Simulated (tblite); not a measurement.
# C3H9FSi2 (SMILES C=C([SiH3])C(F)[SiH3]), step by step

We compute a geometry optimisation (IPEA1-xTB), then a structure relaxation, then a structure relaxation, then vibrational wavenumbers, then the harmonic vibrations of C3H9FSi2. The setting varied is the fmax, displacement. 

The results are computed with tblite 0.8.0.

8 further runs of the same task are left out: 8 set aside as unsound or not needed.

## 1. The system as given

C3H9FSi2: 15 atoms, total charge 0, spin state singlet. As SMILES, `C=C([SiH3])C(F)[SiH3]`. The shape comes from a force field and isn't a relaxed structure. This is one conformer, not always the lowest. The run starts from this shape.

Bond lengths: C1–C2 1.358 Å, C2–Si3 1.840 Å, C2–C4 1.510 Å, C4–F5 1.409 Å, C4–Si6 1.943 Å, C1–H7 1.035 Å, C1–H8 1.122 Å, Si3–H9 1.485 Å, Si3–H10 1.494 Å, Si3–H11 1.503 Å, C4–H12 1.057 Å, Si6–H13 1.515 Å, Si6–H14 1.510 Å, Si6–H15 1.497 Å. Some angles: C1–C2–Si3 119.0°, C1–C2–C4 126.5°, Si3–C2–C4 114.1°, C2–C4–F5 108.5°, C2–C4–Si6 115.0°, F5–C4–Si6 103.0°, C2–C1–H7 126.0°, C2–C1–H8 115.5°, C2–Si3–H9 112.3°, C2–Si3–H10 111.3°.

## 2. A structure relaxation at IPEA1-xTB (run 4)

Contents of calc.py:

```python
import json
import numpy as np
from ase import Atom, Atoms
from tblite.ase import TBLite
from ase.units import kcal, mol as mol_
from ase.units import Debye
from ase.optimize import BFGS

molecule = Atoms([
    Atom("C", (0.107500, -1.518200, -1.396500)),
    Atom("C", (0.360700, -0.535700, -0.493500)),
    Atom("Si", (1.533200, -0.869900, 0.885100)),
    Atom("C", (-0.104500, 0.898200, -0.573000)),
    Atom("F", (-0.666100, 1.116900, -1.846700)),
    Atom("Si", (-1.559500, 1.357300, 0.630000)),
    Atom("H", (0.493200, -2.478600, -1.374400)),
    Atom("H", (-0.577100, -1.235600, -2.239900)),
    Atom("H", (2.676200, -1.718000, 0.460000)),
    Atom("H", (0.848200, -1.544600, 2.029200)),
    Atom("H", (2.098400, 0.420700, 1.407800)),
    Atom("H", (0.660500, 1.612000, -0.425900)),
    Atom("H", (-2.035900, 2.782500, 0.435700)),
    Atom("H", (-2.774300, 0.471100, 0.492000)),
    Atom("H", (-1.082200, 1.191100, 2.039500)),
])
start = molecule.get_positions()

molecule.calc = TBLite(method="IPEA1-xTB", verbosity=0)
opt = BFGS(molecule, trajectory="opt.traj", logfile="-")
done = opt.run(fmax=0.05, steps=400)
print("converged:", done, "after", opt.nsteps, "steps")
print(f"Energy: {molecule.get_potential_energy() / (kcal / mol_):.6f} kcal/mol")
print(f"Dipole: {np.linalg.norm(molecule.get_dipole_moment()) / Debye:.4f} D")
for a, q in zip(molecule, molecule.get_charges()):
    print(f"{a.symbol}{a.index + 1} {q:+.4f}")
print("Final positions (angstrom):")
for a in molecule:
    print(f"{a.symbol:<2} {a.x:12.6f} {a.y:12.6f} {a.z:12.6f}")
print(f"largest displacement {np.linalg.norm(molecule.positions - start, axis=1).max():.4f} angstrom")
json.dump(dict(energy=molecule.get_potential_energy(), forces=molecule.get_forces().tolist(), dipole=molecule.get_dipole_moment().tolist(), charges=molecule.get_charges().tolist(),
               symbols=molecule.get_chemical_symbols(), start=start.tolist(), final=molecule.positions.tolist(), success=bool(done)), open("results.json", "w"))
```

Command:

```
python calc.py
```

Standard output:

```text
Step     Time          Energy          fmax
BFGS:    0 hh:mm:ss     -583.698427        4.907578
BFGS:    1 hh:mm:ss     -584.079936        2.435640
BFGS:    2 hh:mm:ss     -584.245389        0.984133
BFGS:    3 hh:mm:ss     -584.291454        1.020163
BFGS:    4 hh:mm:ss     -584.308000        0.555059
BFGS:    5 hh:mm:ss     -584.316922        0.358597
BFGS:    6 hh:mm:ss     -584.326087        0.263568
BFGS:    7 hh:mm:ss     -584.330463        0.260214
BFGS:    8 hh:mm:ss     -584.340617        0.360954
BFGS:    9 hh:mm:ss     -584.349116        0.330708
BFGS:   10 hh:mm:ss     -584.355891        0.223336
BFGS:   11 hh:mm:ss     -584.361033        0.217788
BFGS:   12 hh:mm:ss     -584.367708        0.291949
BFGS:   13 hh:mm:ss     -584.376048        0.394721
BFGS:   14 hh:mm:ss     -584.386706        0.365499
BFGS:   15 hh:mm:ss     -584.399604        0.283991
BFGS:   16 hh:mm:ss     -584.412551        0.288106
BFGS:   17 hh:mm:ss     -584.422393        0.347924
BFGS:   18 hh:mm:ss     -584.432045        0.321718
BFGS:   19 hh:mm:ss     -584.438386        0.376447
BFGS:   20 hh:mm:ss     -584.443959        0.155845
BFGS:   21 hh:mm:ss     -584.447234        0.152273
BFGS:   22 hh:mm:ss     -584.451716        0.185211
BFGS:   23 hh:mm:ss     -584.455580        0.190733
BFGS:   24 hh:mm:ss     -584.458109        0.119659
BFGS:   25 hh:mm:ss     -584.459205        0.065769
BFGS:   26 hh:mm:ss     -584.460032        0.078888
BFGS:   27 hh:mm:ss     -584.461173        0.128042
BFGS:   28 hh:mm:ss     -584.462523        0.143864
BFGS:   29 hh:mm:ss     -584.463777        0.108178
BFGS:   30 hh:mm:ss     -584.464838        0.106329
BFGS:   31 hh:mm:ss     -584.465985        0.109466
BFGS:   32 hh:mm:ss     -584.467478        0.143519
BFGS:   33 hh:mm:ss     -584.469210        0.138382
BFGS:   34 hh:mm:ss     -584.470750        0.097904
BFGS:   35 hh:mm:ss     -584.471918        0.093751
BFGS:   36 hh:mm:ss     -584.472961        0.112834
BFGS:   37 hh:mm:ss     -584.474145        0.122091
BFGS:   38 hh:mm:ss     -584.475351        0.104264
BFGS:   39 hh:mm:ss     -584.476428        0.089473
BFGS:   40 hh:mm:ss     -584.477511        0.098090
BFGS:   41 hh:mm:ss     -584.478794        0.151187
BFGS:   42 hh:mm:ss     -584.480092        0.140553
BFGS:   43 hh:mm:ss     -584.481043        0.072354
BFGS:   44 hh:mm:ss     -584.481648        0.068533
BFGS:   45 hh:mm:ss     -584.482229        0.065870
BFGS:   46 hh:mm:ss     -584.483164        0.113284
BFGS:   47 hh:mm:ss     -584.484532        0.128695
BFGS:   48 hh:mm:ss     -584.486017        0.118316
BFGS:   49 hh:mm:ss     -584.487166        0.123346
BFGS:   50 hh:mm:ss     -584.488126        0.102928
BFGS:   51 hh:mm:ss     -584.489171        0.083234
BFGS:   52 hh:mm:ss     -584.490134        0.070547
BFGS:   53 hh:mm:ss     -584.490733        0.051251
BFGS:   54 hh:mm:ss     -584.491058        0.048672
converged: True after 54 steps
Energy: -13478.684115 kcal/mol
Dipole: 1.2695 D
C1 -0.0305
C2 -0.0330
Si3 +0.1413
C4 +0.0533
F5 -0.1421
Si6 +0.1784
H7 +0.0398
H8 +0.0352
H9 -0.0502
H10 -0.0458
H11 -0.0512
H12 +0.0664
H13 -0.0510
H14 -0.0549
H15 -0.0557
Final positions (angstrom):
C      0.189056    -1.348281    -1.427319
C      0.489219    -0.471532    -0.452145
Si     1.632997    -0.971494     0.945577
C     -0.131133     0.894694    -0.412156
F     -1.103509     1.046082    -1.475862
Si    -1.628615     1.393856     0.633195
H      0.653047    -2.323643    -1.479973
H     -0.506152    -1.151627    -2.231256
H      2.476995    -2.032622     0.483344
H      0.866989    -1.417582     2.075329
H      2.429893     0.148459     1.359718
H      0.637348     1.636949    -0.640172
H     -2.054391     2.677393     0.167905
H     -2.610591     0.374634     0.439606
H     -1.362853     1.493913     2.043611
largest displacement 0.5778 angstrom
```

It took 4.5 s on 1 thread of Intel Xeon at 2.50GHz (Skylake/Cascade Lake), shared host; peak memory 0.11 GiB.

Steps, from the record of the run:

```tsv
step	energy from the first frame kept (eV)	largest force (eV/Å)
0	0.0000	4.9076
3	-0.5930	1.0202
6	-0.6277	0.2636
9	-0.6507	0.3307
12	-0.6693	0.2919
15	-0.7012	0.2840
18	-0.7336	0.3217
21	-0.7488	0.1523
24	-0.7597	0.1197
27	-0.7627	0.1280
30	-0.7664	0.1063
33	-0.7708	0.1384
36	-0.7745	0.1128
39	-0.7780	0.0895
42	-0.7817	0.1406
45	-0.7838	0.0659
48	-0.7876	0.1183
51	-0.7907	0.0832
54	-0.7926	0.0487
```

After the run. Bond lengths: C1–C2 1.345 Å, C2–Si3 1.874 Å, C2–C4 1.501 Å, C4–F5 1.449 Å, C4–Si6 1.893 Å, C1–H7 1.081 Å, C1–H8 1.081 Å, Si3–H9 1.432 Å, Si3–H10 1.436 Å, Si3–H11 1.436 Å, C4–H12 1.092 Å, Si6–H13 1.430 Å, Si6–H14 1.428 Å, Si6–H15 1.439 Å. Some angles: C1–C2–Si3 120.2°, C1–C2–C4 121.4°, Si3–C2–C4 118.4°, C2–C4–F5 110.7°, C2–C4–Si6 125.6°, F5–C4–Si6 81.2°, C2–C1–H7 121.8°, C2–C1–H8 124.3°, C2–Si3–H9 108.5°, C2–Si3–H10 110.1°.

## 3. A structure relaxation at IPEA1-xTB (run 5)

Contents of xtb_job.py:

```python
"""IPEA1-xTB geometry optimisation with ASE"""
import json
import numpy as np
from ase import Atom, Atoms
from tblite.ase import TBLite
from ase.units import kJ, mol as mol_
from ase.units import Debye
from ase.optimize import BFGS

atoms = Atoms([
    Atom("C", (0.107500, -1.518200, -1.396500)),
    Atom("C", (0.360700, -0.535700, -0.493500)),
    Atom("Si", (1.533200, -0.869900, 0.885100)),
    Atom("C", (-0.104500, 0.898200, -0.573000)),
    Atom("F", (-0.666100, 1.116900, -1.846700)),
    Atom("Si", (-1.559500, 1.357300, 0.630000)),
    Atom("H", (0.493200, -2.478600, -1.374400)),
    Atom("H", (-0.577100, -1.235600, -2.239900)),
    Atom("H", (2.676200, -1.718000, 0.460000)),
    Atom("H", (0.848200, -1.544600, 2.029200)),
    Atom("H", (2.098400, 0.420700, 1.407800)),
    Atom("H", (0.660500, 1.612000, -0.425900)),
    Atom("H", (-2.035900, 2.782500, 0.435700)),
    Atom("H", (-2.774300, 0.471100, 0.492000)),
    Atom("H", (-1.082200, 1.191100, 2.039500)),
])
start = atoms.get_positions()

atoms.calc = TBLite(method="IPEA1-xTB", verbosity=0)
opt = BFGS(atoms, trajectory="opt.traj", logfile="-")
done = opt.run(fmax=0.02, steps=400)
print("converged:", done, "after", opt.nsteps, "steps")
print(f"Energy: {atoms.get_potential_energy() / (kJ / mol_):.6f} kJ/mol")
print(f"Dipole: {np.linalg.norm(atoms.get_dipole_moment()) / Debye:.4f} D")
for a, q in zip(atoms, atoms.get_charges()):
    print(f"{a.symbol}{a.index + 1} {q:+.4f}")
print("Final positions (angstrom):")
for a in atoms:
    print(f"{a.symbol:<2} {a.x:12.6f} {a.y:12.6f} {a.z:12.6f}")
print(f"largest displacement {np.linalg.norm(atoms.positions - start, axis=1).max():.4f} angstrom")
json.dump(dict(energy=atoms.get_potential_energy(), forces=atoms.get_forces().tolist(), dipole=atoms.get_dipole_moment().tolist(), charges=atoms.get_charges().tolist(),
               symbols=atoms.get_chemical_symbols(), start=start.tolist(), final=atoms.positions.tolist(), success=bool(done)), open("results.json", "w"))
```

Command:

```
python xtb_job.py
```

Standard output:

```text
Step     Time          Energy          fmax
BFGS:    0 hh:mm:ss     -583.698427        4.907578
BFGS:    1 hh:mm:ss     -584.079936        2.435640
BFGS:    2 hh:mm:ss     -584.245389        0.984133
BFGS:    3 hh:mm:ss     -584.291454        1.020163
BFGS:    4 hh:mm:ss     -584.308000        0.555059
BFGS:    5 hh:mm:ss     -584.316922        0.358597
BFGS:    6 hh:mm:ss     -584.326087        0.263568
BFGS:    7 hh:mm:ss     -584.330463        0.260214
BFGS:    8 hh:mm:ss     -584.340617        0.360954
BFGS:    9 hh:mm:ss     -584.349116        0.330708
BFGS:   10 hh:mm:ss     -584.355891        0.223336
BFGS:   11 hh:mm:ss     -584.361033        0.217788
BFGS:   12 hh:mm:ss     -584.367708        0.291949
BFGS:   13 hh:mm:ss     -584.376048        0.394721
BFGS:   14 hh:mm:ss     -584.386706        0.365499
BFGS:   15 hh:mm:ss     -584.399604        0.283991
BFGS:   16 hh:mm:ss     -584.412551        0.288106
BFGS:   17 hh:mm:ss     -584.422393        0.347924
BFGS:   18 hh:mm:ss     -584.432045        0.321718
BFGS:   19 hh:mm:ss     -584.438386        0.376447
BFGS:   20 hh:mm:ss     -584.443959        0.155845
BFGS:   21 hh:mm:ss     -584.447234        0.152273
BFGS:   22 hh:mm:ss     -584.451716        0.185211
BFGS:   23 hh:mm:ss     -584.455580        0.190733
BFGS:   24 hh:mm:ss     -584.458109        0.119659
BFGS:   25 hh:mm:ss     -584.459205        0.065769
BFGS:   26 hh:mm:ss     -584.460032        0.078888
[... 56 lines of this table left out ...]
BFGS:   83 hh:mm:ss     -584.503082        0.026432
BFGS:   84 hh:mm:ss     -584.503264        0.031477
BFGS:   85 hh:mm:ss     -584.503495        0.039570
BFGS:   86 hh:mm:ss     -584.503807        0.050497
BFGS:   87 hh:mm:ss     -584.504180        0.036884
BFGS:   88 hh:mm:ss     -584.504499        0.072376
BFGS:   89 hh:mm:ss     -584.504875        0.035508
BFGS:   90 hh:mm:ss     -584.505100        0.025149
BFGS:   91 hh:mm:ss     -584.505185        0.024990
BFGS:   92 hh:mm:ss     -584.505327        0.024593
BFGS:   93 hh:mm:ss     -584.505456        0.024225
BFGS:   94 hh:mm:ss     -584.505589        0.023133
BFGS:   95 hh:mm:ss     -584.505678        0.015161
converged: True after 95 steps
Energy: -56396.224920 kJ/mol
Dipole: 1.3142 D
C1 -0.0300
C2 -0.0329
Si3 +0.1407
C4 +0.0532
F5 -0.1428
Si6 +0.1785
H7 +0.0399
H8 +0.0354
H9 -0.0490
H10 -0.0454
H11 -0.0519
H12 +0.0663
H13 -0.0508
H14 -0.0550
H15 -0.0562
Final positions (angstrom):
C      0.219870    -1.314425    -1.451022
C      0.501677    -0.454950    -0.455864
Si     1.644617    -0.951432     0.940715
C     -0.131439     0.904377    -0.390505
F     -1.076877     1.088007    -1.474869
Si    -1.664453     1.327711     0.634940
H      0.678566    -2.292221    -1.502923
H     -0.457156    -1.099618    -2.265443
H      2.196699    -2.242234     0.653612
H      0.903269    -0.992638     2.170274
H      2.695705     0.014573     1.088218
H      0.628672     1.668510    -0.565473
H     -2.094208     2.631924     0.237041
H     -2.633623     0.316509     0.356374
H     -1.433019     1.345108     2.054325
largest displacement 0.7898 angstrom
```

It took 6.1 s on 1 thread of Intel Xeon at 2.50GHz (Skylake/Cascade Lake), shared host; peak memory 0.11 GiB.

Steps, from the record of the run:

```tsv
step	energy from the first frame kept (eV)	largest force (eV/Å)
0	0.0000	4.9076
4	-0.6096	0.5551
8	-0.6422	0.3610
12	-0.6693	0.2919
16	-0.7141	0.2881
20	-0.7455	0.1558
24	-0.7597	0.1197
28	-0.7641	0.1439
32	-0.7691	0.1435
36	-0.7745	0.1128
40	-0.7791	0.0981
44	-0.7832	0.0685
48	-0.7876	0.1183
52	-0.7917	0.0705
56	-0.7934	0.0559
60	-0.7948	0.0337
64	-0.7955	0.0356
68	-0.7972	0.0643
72	-0.7996	0.0606
76	-0.8029	0.0473
80	-0.8038	0.0312
84	-0.8048	0.0315
88	-0.8061	0.0724
92	-0.8069	0.0246
95	-0.8073	0.0152
```

After the run. Bond lengths: C1–C2 1.345 Å, C2–Si3 1.872 Å, C2–C4 1.501 Å, C4–F5 1.450 Å, C4–Si6 1.892 Å, C1–H7 1.081 Å, C1–H8 1.081 Å, Si3–H9 1.433 Å, Si3–H10 1.436 Å, Si3–H11 1.435 Å, C4–H12 1.092 Å, Si6–H13 1.430 Å, Si6–H14 1.428 Å, Si6–H15 1.438 Å. Some angles: C1–C2–Si3 120.7°, C1–C2–C4 121.5°, Si3–C2–C4 117.7°, C2–C4–F5 110.9°, C2–C4–Si6 124.6°, F5–C4–Si6 81.3°, C2–C1–H7 121.6°, C2–C1–H8 124.2°, C2–Si3–H9 108.9°, C2–Si3–H10 109.3°.

[end of part 1 of 2]
